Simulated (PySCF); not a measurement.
# CH₇BClNSi: core binding energies at several levels of theory, part 3 of 4

PySCF 2.14.0. Atoms count from 0. The steps go on from the part before.

### Step 8. Core-electron binding energies: SCAN, X2C

Job settings and geometry (Å):

```
{"job": {"kind": "xps", "basis": "pcX-1"}, "charge": 0, "multiplicity": 1}
N     -2.002301     0.218711     0.686954
B     -1.003660    -0.580323     0.134289
Cl    -1.462535    -1.630379    -1.238785
C      0.486210    -0.563221     0.616309
Si     1.567838     0.485075    -0.521045
H     -1.832892     0.848104     1.459785
H     -2.951936     0.224660     0.339304
H      0.906969    -1.581871     0.606206
H      0.582911    -0.162022     1.639068
H      1.570520    -0.067020    -1.908300
H      1.052198     1.889328    -0.568516
H      2.976939     0.524890    -0.018896
```

With the program's defaults for keys left out, this is: delta-SCF UKS SCAN, pcX-1 on the ionised atom, pcseg-1 elsewhere, spin-free X2C.

The program printed:

```text
ground state, core basis on atom 0 (N), 123 functions
  cycle   1  E = -873.43229892  |g| = 5.37e-01
  cycle   2  E = -873.37896250  |g| = 7.04e-01
  cycle   3  E = -873.50150851  |g| = 9.22e-02
  cycle   4  E = -873.50368875  |g| = 3.06e-02
  cycle   5  E = -873.50392247  |g| = 1.03e-02
  cycle   6  E = -873.50394794  |g| = 3.32e-03
  cycle   7  E = -873.50394848  |g| = 1.05e-03
  cycle   8  E = -873.50394875  |g| = 3.39e-04
  E(ground) = -873.54485786 Eh
hole in N 1s of atom 0
  cycle   1  E = -857.91154838  |g| = 1.86e+00
  cycle   2  E = -857.32230413  |g| = 1.99e+00
  cycle   3  E = -858.52846498  |g| = 4.07e-01
  cycle   4  E = -858.56753801  |g| = 2.40e-01
  cycle   5  E = -858.60198674  |g| = 4.08e-02
  cycle   6  E = -858.60276113  |g| = 1.80e-02
  cycle   7  E = -858.60294860  |g| = 3.74e-03
  cycle   8  E = -858.60295541  |g| = 1.47e-03
  cycle   9  E = -858.60295780  |g| = 5.24e-04
  cycle  10  E = -858.60295785  |g| = 1.30e-04
  E(ion) = -858.64237050 Eh   <S^2> = 0.7633   hole on atom = 1.000   binding energy = 405.517 eV
ground state, core basis on atom 1 (B), 123 functions
  cycle   1  E = -873.50113523  |g| = 3.68e-02
  cycle   2  E = -873.50065363  |g| = 5.46e-02
  cycle   3  E = -873.50137081  |g| = 6.49e-03
  cycle   4  E = -873.50137803  |g| = 2.46e-03
  cycle   5  E = -873.50137937  |g| = 4.10e-04
  E(ground) = -873.54559260 Eh
hole in B 1s of atom 1
  cycle   1  E = -865.85513262  |g| = 1.18e+00
  cycle   2  E = -863.42540777  |g| = 2.05e+00
  cycle   3  E = -866.07826686  |g| = 5.17e-01
  cycle   4  E = -866.19866598  |g| = 3.65e-01
  cycle   5  E = -866.25665722  |g| = 1.42e-01
  cycle   6  E = -866.26708274  |g| = 2.81e-02
  cycle   7  E = -866.26756135  |g| = 2.26e-02
  cycle   8  E = -866.26751086  |g| = 9.41e-02
  cycle   9  E = -866.26472947  |g| = 1.56e-01
  cycle  10  E = -866.26719405  |g| = 8.29e-02
  cycle  11  E = -866.26768538  |g| = 9.66e-03
  cycle  12  E = -866.26759265  |g| = 3.82e-02
  cycle  13  E = -866.26769064  |g| = 1.86e-02
  cycle  14  E = -866.24984782  |g| = 2.96e-01
  cycle  15  E = -866.26773150  |g| = 2.09e-02
  cycle  16  E = -866.26771614  |g| = 2.13e-02
  cycle  17  E = -866.26774476  |g| = 2.01e-02
  cycle  18  E = -866.26774573  |g| = 2.00e-02
  cycle  19  E = -866.26777442  |g| = 1.67e-02
  cycle  20  E = -866.26781512  |g| = 1.12e-02
  cycle  21  E = -866.26785781  |g| = 1.02e-02
  cycle  22  E = -866.26785302  |g| = 9.22e-03
  cycle  23  E = -866.26784738  |g| = 8.04e-03
  cycle  24  E = -866.26782661  |g| = 7.50e-03
  cycle  25  E = -866.26646085  |g| = 1.17e-01
  cycle  26  E = -866.26786400  |g| = 2.69e-03
  cycle  27  E = -866.26787016  |g| = 1.70e-03
  cycle  28  E = -866.26787018  |g| = 1.82e-03
  cycle  29  E = -866.26787050  |g| = 1.22e-03
  cycle  30  E = -866.26787130  |g| = 1.14e-03
  cycle  31  E = -866.26787090  |g| = 3.66e-04
  E(ion) = -866.31020693 Eh   <S^2> = 0.8050   hole on atom = 1.000   binding energy = 196.885 eV
ground state, core basis on atom 2 (Cl), 135 functions
  cycle   1  E = -873.68452699  |g| = 3.13e-01
  cycle   2  E = -873.68465792  |g| = 2.90e-02
  cycle   3  E = -873.68460683  |g| = 2.09e-02
  cycle   4  E = -873.68470116  |g| = 1.06e-02
  cycle   5  E = -873.68472422  |g| = 1.18e-03
  cycle   6  E = -873.68472204  |g| = 3.19e-04
  E(ground) = -873.71171953 Eh
hole in Cl 1s of atom 2
  cycle   1  E = -768.50153581  |g| = 5.47e+00
  cycle   2  E = -769.17175572  |g| = 2.04e+00
  cycle   3  E = -769.58619496  |g| = 6.11e-01
  cycle   4  E = -769.68858184  |g| = 3.13e-01
  cycle   5  E = -769.73263997  |g| = 1.04e-01
  cycle   6  E = -769.73708580  |g| = 2.89e-02
  cycle   7  E = -769.73735504  |g| = 1.73e-02
  cycle   8  E = -769.73752061  |g| = 2.59e-03
  cycle   9  E = -769.73752399  |g| = 7.60e-04
  cycle  10  E = -769.73752569  |g| = 2.15e-04
  E(ion) = -769.77380590 Eh   <S^2> = 0.7521   hole on atom = 1.000   binding energy = 2828.295 eV
hole in Cl 2p of atom 2
  cycle   1  E = -865.63616711  |g| = 1.70e+00
  cycle   2  E = -865.77293704  |g| = 1.14e+00
  cycle   3  E = -866.06210937  |g| = 2.34e-01
  cycle   4  E = -866.07688095  |g| = 1.65e-01
  cycle   5  E = -866.08971625  |g| = 3.11e-02
  cycle   6  E = -866.09014132  |g| = 1.34e-02
  cycle   7  E = -866.09024225  |g| = 2.58e-03
  cycle   8  E = -866.09024404  |g| = 6.63e-04
  cycle   9  E = -866.09024446  |g| = 1.42e-04
  E(ion) = -866.12718046 Eh   <S^2> = 0.7514   hole on atom = 1.001   binding energy = 206.386 eV
  2p3/2 = 205.793 eV   2p1/2 = 207.435 eV
ground state, core basis on atom 3 (C), 123 functions
  cycle   1  E = -873.50261538  |g| = 3.21e-02
  cycle   2  E = -873.50239131  |g| = 4.10e-02
  cycle   3  E = -873.50281192  |g| = 4.49e-03
  cycle   4  E = -873.50281269  |g| = 3.02e-03
  cycle   5  E = -873.50281666  |g| = 4.75e-04
  E(ground) = -873.54597270 Eh
hole in C 1s of atom 3
  cycle   1  E = -862.27433365  |g| = 1.51e+00
  cycle   2  E = -861.59100810  |g| = 1.79e+00
  cycle   3  E = -862.78524132  |g| = 3.70e-01
  cycle   4  E = -862.82680929  |g| = 2.02e-01
  cycle   5  E = -862.84632828  |g| = 5.41e-02
  cycle   6  E = -862.84754485  |g| = 1.88e-02
  cycle   7  E = -862.84774827  |g| = 4.09e-03
  cycle   8  E = -862.84776006  |g| = 1.49e-03
  cycle   9  E = -862.84776112  |g| = 5.53e-04
  cycle  10  E = -862.84776098  |g| = 1.83e-04
  E(ion) = -862.88887083 Eh   <S^2> = 0.7663   hole on atom = 1.000   binding energy = 289.995 eV
ground state, core basis on atom 4 (Si), 135 functions
  cycle   1  E = -873.60045254  |g| = 1.84e-01
  cycle   2  E = -873.60020376  |g| = 5.48e-02
  cycle   3  E = -873.60000023  |g| = 5.58e-02
  cycle   4  E = -873.60084756  |g| = 8.49e-03
  cycle   5  E = -873.60086063  |g| = 2.83e-03
  cycle   6  E = -873.60086258  |g| = 2.64e-04
  E(ground) = -873.60166724 Eh
hole in Si 1s of atom 4
  cycle   1  E = -804.68138059  |g| = 4.35e+00
  cycle   2  E = -804.95935496  |g| = 2.02e+00
  cycle   3  E = -805.52067608  |g| = 6.03e-01
  cycle   4  E = -805.70372081  |g| = 2.37e-01
  cycle   5  E = -805.73020275  |g| = 1.05e-01
  cycle   6  E = -805.73533764  |g| = 2.63e-02
  cycle   7  E = -805.73562334  |g| = 1.07e-02
  cycle   8  E = -805.73568264  |g| = 4.02e-03
  cycle   9  E = -805.73569088  |g| = 1.14e-03
  cycle  10  E = -805.73569368  |g| = 2.72e-04
  E(ion) = -805.74480906 Eh   <S^2> = 0.7523   hole on atom = 1.000   binding energy = 1846.479 eV
hole in Si 2p of atom 4
  cycle   1  E = -869.33682824  |g| = 1.23e+00
  cycle   2  E = -869.29966468  |g| = 9.98e-01
  cycle   3  E = -869.63475344  |g| = 1.85e-01
  cycle   4  E = -869.65215857  |g| = 9.02e-02
  cycle   5  E = -869.65537860  |g| = 4.09e-02
  cycle   6  E = -869.65624480  |g| = 7.79e-03
  cycle   7  E = -869.65627253  |g| = 3.48e-03
  cycle   8  E = -869.65627920  |g| = 9.77e-04
  cycle   9  E = -869.65627975  |g| = 3.24e-04
  E(ion) = -869.66860630 Eh   <S^2> = 0.7523   hole on atom = 1.002   binding energy = 107.024 eV
  2p3/2 = 106.813 eV   2p1/2 = 107.433 eV
```

Run time: 38 s. Hardware: 1 thread of Arm Neoverse V1, shared host; peak memory 0.59 GiB.

Binding energies by hole, beside the orbital energy of the ground state; the difference holds orbital relaxation and, for a density functional, its self-interaction error:

```tsv
hole	stands for	environment	ΔSCF (eV; 2p as the shell's mean)	−ε (eV)	⟨S²⟩
N1s on N0	N0	nitrogen bonded to B, 2 H	405.52	386.1	0.763
B1s on B1	B1	boron bonded to C, Cl, N	196.88	181.1	0.805
Cl1s on Cl2	Cl2	chlorine bonded to B	2828.29	2763.2	0.752
Cl2p on Cl2	Cl2	chlorine bonded to B	206.34	193.0	0.751
C1s on C3	C3	sp3 CH2 bonded to B and Si	289.99	273.2	0.766
Si1s on Si4	Si4	silicon bonded to C, 3 H	1846.48	1793.2	0.752
Si2p on Si4	Si4	silicon bonded to C, 3 H	107.02	96.1	0.752
```

With the spin-orbit splitting: Cl2 2p3/2 205.79, 2p1/2 207.44 eV; Si4 2p3/2 106.81, 2p1/2 107.43 eV. The table gives each 2p level as the mean over the whole 2p shell (two parts 2p3/2, one part 2p1/2), which differs a little from the single hole in the log.

### Step 9. X-ray photoelectron lines: SCAN, X2C

Same as in step 8 but for these lines:

```diff
@@ -1,2 +1,2 @@
-{"job": {"kind": "xps", "basis": "pcX-1"}, "charge": 0, "multiplicity": 1}
+{"job": {"kind": "xps", "basis": "def2-TZVP"}, "charge": 0, "multiplicity": 1}
 N     -2.002301     0.218711     0.686954
```

Method: delta-SCF UKS SCAN, def2-TZVP on the ionised atom, pcseg-1 elsewhere, spin-free X2C.

The program printed:

```text
ground state, core basis on atom 0 (N), 130 functions
  cycle   1  E = -873.45745774  |g| = 5.53e-01
  cycle   2  E = -873.39441077  |g| = 7.44e-01
  cycle   3  E = -873.53022871  |g| = 1.00e-01
  cycle   4  E = -873.53287023  |g| = 2.94e-02
  cycle   5  E = -873.53308628  |g| = 9.98e-03
  cycle   6  E = -873.53310800  |g| = 3.06e-03
  cycle   7  E = -873.53311191  |g| = 9.55e-04
  cycle   8  E = -873.53311213  |g| = 3.35e-04
  E(ground) = -873.57459760 Eh
hole in N 1s of atom 0
  cycle   1  E = -857.93877432  |g| = 1.80e+00
  cycle   2  E = -857.37118764  |g| = 1.83e+00
  cycle   3  E = -858.51951411  |g| = 4.52e-01
  cycle   4  E = -858.58145040  |g| = 2.37e-01
  cycle   5  E = -858.61483192  |g| = 4.16e-02
  cycle   6  E = -858.61562527  |g| = 1.70e-02
  cycle   7  E = -858.61578836  |g| = 3.75e-03
  cycle   8  E = -858.61579735  |g| = 1.60e-03
  cycle   9  E = -858.61579866  |g| = 5.07e-04
  cycle  10  E = -858.61579916  |g| = 1.44e-04
  E(ion) = -858.65538346 Eh   <S^2> = 0.7628   hole on atom = 1.000   binding energy = 405.972 eV
ground state, core basis on atom 1 (B), 130 functions
  cycle   1  E = -873.51883466  |g| = 4.10e-02
  cycle   2  E = -873.51831173  |g| = 5.72e-02
  cycle   3  E = -873.51924993  |g| = 4.65e-03
  cycle   4  E = -873.51925406  |g| = 2.62e-03
  cycle   5  E = -873.51925227  |g| = 3.17e-04
  E(ground) = -873.56346625 Eh
hole in B 1s of atom 1
  cycle   1  E = -865.87276860  |g| = 1.16e+00
  cycle   2  E = -863.44367949  |g| = 1.95e+00
  cycle   3  E = -866.05352615  |g| = 5.60e-01
  cycle   4  E = -866.21943132  |g| = 3.23e-01
  cycle   5  E = -866.26035465  |g| = 1.60e-01
  cycle   6  E = -866.27345015  |g| = 3.37e-02
  cycle   7  E = -866.27407879  |g| = 1.53e-02
  cycle   8  E = -866.27426313  |g| = 6.53e-03
  cycle   9  E = -866.27435921  |g| = 4.49e-03
  cycle  10  E = -866.27440902  |g| = 2.23e-03
  cycle  11  E = -866.27442230  |g| = 8.00e-04
  cycle  12  E = -866.27442123  |g| = 2.97e-04
  E(ion) = -866.31743482 Eh   <S^2> = 0.7969   hole on atom = 0.999   binding energy = 197.175 eV
ground state, core basis on atom 2 (Cl), 132 functions
  cycle   1  E = -873.53201075  |g| = 3.96e-02
  cycle   2  E = -873.53201982  |g| = 2.54e-02
  cycle   3  E = -873.53213438  |g| = 1.03e-02
  cycle   4  E = -873.53216346  |g| = 2.33e-03
  cycle   5  E = -873.53216460  |g| = 3.56e-04
  E(ground) = -873.55815160 Eh
hole in Cl 1s of atom 2
  cycle   1  E = -768.33988394  |g| = 3.72e+00
  cycle   2  E = -768.80000794  |g| = 1.65e+00
  cycle   3  E = -769.26617012  |g| = 5.60e-01
  cycle   4  E = -769.39762135  |g| = 2.55e-01
  cycle   5  E = -769.42592080  |g| = 9.21e-02
  cycle   6  E = -769.42974469  |g| = 2.53e-02
  cycle   7  E = -769.43008437  |g| = 6.30e-03
  cycle   8  E = -769.43010370  |g| = 1.55e-03
  cycle   9  E = -769.43010490  |g| = 4.00e-04
  E(ion) = -769.46848318 Eh   <S^2> = 0.7518   hole on atom = 1.000   binding energy = 2832.424 eV
hole in Cl 2p of atom 2
  cycle   1  E = -865.47479833  |g| = 1.62e+00
  cycle   2  E = -865.52063620  |g| = 1.10e+00
  cycle   3  E = -865.86760922  |g| = 3.14e-01
  cycle   4  E = -865.90867627  |g| = 1.61e-01
  cycle   5  E = -865.92029042  |g| = 4.10e-02
  cycle   6  E = -865.92106633  |g| = 1.58e-02
  cycle   7  E = -865.92120591  |g| = 2.73e-03
  cycle   8  E = -865.92120856  |g| = 9.85e-04
  cycle   9  E = -865.92120906  |g| = 2.14e-04
  E(ion) = -865.95752103 Eh   <S^2> = 0.7513   hole on atom = 1.001   binding energy = 206.824 eV
  2p3/2 = 206.246 eV   2p1/2 = 207.867 eV
ground state, core basis on atom 3 (C), 130 functions
  cycle   1  E = -873.52142026  |g| = 2.79e-02
  cycle   2  E = -873.52144773  |g| = 2.58e-02
  cycle   3  E = -873.52162325  |g| = 6.10e-03
  cycle   4  E = -873.52163413  |g| = 1.55e-03
  cycle   5  E = -873.52163511  |g| = 5.29e-04
  cycle   6  E = -873.52163592  |g| = 1.38e-04
  E(ground) = -873.56493408 Eh
hole in C 1s of atom 3
  cycle   1  E = -862.29171918  |g| = 1.47e+00
  cycle   2  E = -861.63050176  |g| = 1.66e+00
  cycle   3  E = -862.76630629  |g| = 4.16e-01
  cycle   4  E = -862.82978902  |g| = 2.07e-01
  cycle   5  E = -862.85047149  |g| = 4.99e-02
  cycle   6  E = -862.85151220  |g| = 1.95e-02
  cycle   7  E = -862.85173503  |g| = 3.97e-03
  cycle   8  E = -862.85174493  |g| = 1.62e-03
  cycle   9  E = -862.85174865  |g| = 5.14e-04
  cycle  10  E = -862.85174689  |g| = 1.95e-04
  E(ion) = -862.89269916 Eh   <S^2> = 0.7652   hole on atom = 1.000   binding energy = 290.406 eV
ground state, core basis on atom 4 (Si), 132 functions
  cycle   1  E = -873.54718638  |g| = 4.24e-02
  cycle   2  E = -873.54717254  |g| = 3.10e-02
  cycle   3  E = -873.54731566  |g| = 9.64e-03
  cycle   4  E = -873.54734084  |g| = 1.64e-03
  cycle   5  E = -873.54734299  |g| = 6.46e-04
  cycle   6  E = -873.54733976  |g| = 2.03e-04
  E(ground) = -873.54908612 Eh
hole in Si 1s of atom 4
  cycle   1  E = -804.60876518  |g| = 2.95e+00
  cycle   2  E = -804.78468184  |g| = 1.62e+00
  cycle   3  E = -805.35665861  |g| = 5.20e-01
  cycle   4  E = -805.52800609  |g| = 1.69e-01
  cycle   5  E = -805.53843318  |g| = 9.54e-02
  cycle   6  E = -805.54304883  |g| = 1.37e-02
  cycle   7  E = -805.54312583  |g| = 6.67e-03
  cycle   8  E = -805.54314991  |g| = 2.34e-03
  cycle   9  E = -805.54315141  |g| = 5.59e-04
  cycle  10  E = -805.54315103  |g| = 2.88e-04
  E(ion) = -805.55274908 Eh   <S^2> = 0.7521   hole on atom = 1.000   binding energy = 1850.275 eV
hole in Si 2p of atom 4
  cycle   1  E = -869.28266518  |g| = 1.18e+00
  cycle   2  E = -869.22126983  |g| = 9.36e-01
  cycle   3  E = -869.56573488  |g| = 2.22e-01
  cycle   4  E = -869.59443319  |g| = 8.23e-02
  cycle   5  E = -869.59688993  |g| = 4.11e-02
  cycle   6  E = -869.59776390  |g| = 8.31e-03
  cycle   7  E = -869.59780124  |g| = 2.67e-03
  cycle   8  E = -869.59780479  |g| = 9.45e-04
  cycle   9  E = -869.59780420  |g| = 2.94e-04
  E(ion) = -869.61209385 Eh   <S^2> = 0.7519   hole on atom = 1.003   binding energy = 107.131 eV
  2p3/2 = 106.929 eV   2p1/2 = 107.540 eV
```

Run time: 38 s. Hardware: 1 thread of Arm Neoverse V1, shared host; peak memory 0.59 GiB.

The holes in one table. −ε is the ground-state orbital energy:

```tsv
hole	stands for	environment	ΔSCF (eV; 2p as the shell's mean)	−ε (eV)	⟨S²⟩
N1s on N0	N0	nitrogen bonded to B, 2 H	405.97	386.2	0.763
B1s on B1	B1	boron bonded to C, Cl, N	197.17	181.1	0.797
Cl1s on Cl2	Cl2	chlorine bonded to B	2832.42	2763.9	0.752
Cl2p on Cl2	Cl2	chlorine bonded to B	206.79	193.2	0.751
C1s on C3	C3	sp3 CH2 bonded to B and Si	290.41	273.2	0.765
Si1s on Si4	Si4	silicon bonded to C, 3 H	1850.27	1794.1	0.752
Si2p on Si4	Si4	silicon bonded to C, 3 H	107.13	96.1	0.752
```

With the spin-orbit splitting: Cl2 2p3/2 206.25, 2p1/2 207.87 eV; Si4 2p3/2 106.93, 2p1/2 107.54 eV. The table gives each 2p level as the mean over the whole 2p shell (two parts 2p3/2, one part 2p1/2), which differs a little from the single hole in the log.

(Part 3 of 4 ends here.)
